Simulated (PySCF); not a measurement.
# C4H6O4 (dimethyl oxalate): the cost of one run

Computed with PySCF 2.14.0 and routines of our own; the level stands in each step. Atoms count from 0.

## Step 1: The system as given

14 atoms, charge 0, multiplicity 1; geometry from: GFN2-xTB.

## Step 2: First hyperpolarisability: quadratic response CAM-B3LYP/def2-SVPD

Job settings and geometry (Å):

```
{"job": {"kind": "beta", "xc": "CAM-B3LYP", "basis": "def2-SVPD", "wavelengths": [1550, 1064, 694.3]}, "charge": 0, "multiplicity": 1}
C     -2.959385    -0.315078    -0.250019
O     -1.607829    -0.159761    -0.667896
C     -0.705345    -0.081151     0.296016
O     -0.936909    -0.130568     1.473653
C      0.705132     0.083597    -0.302711
O      0.937859     0.133233    -1.480114
O      1.606304     0.161410     0.662497
C      2.959229     0.314174     0.248270
H     -3.260205     0.530084     0.372353
H     -3.554299    -0.356470    -1.158061
H     -3.071184    -1.234748     0.327715
H      3.551023     0.357603     1.158401
H      3.261011    -0.534157    -0.369249
H      3.073919     1.231361    -0.333022
```

Level: quadratic response CAM-B3LYP/def2-SVPD first hyperpolarisability, Taylor convention, gas phase.

The run is started by

```sh
OMP_NUM_THREADS=1 python excited_run.py task.json out
```

One launch serves the whole session: the jobs run in the order shown.

**Question.** How long does this first job take on 1 thread of Arm Neoverse V2, shared host, and how much memory does it need?

About 46 s, with a peak of 0.91 GiB.
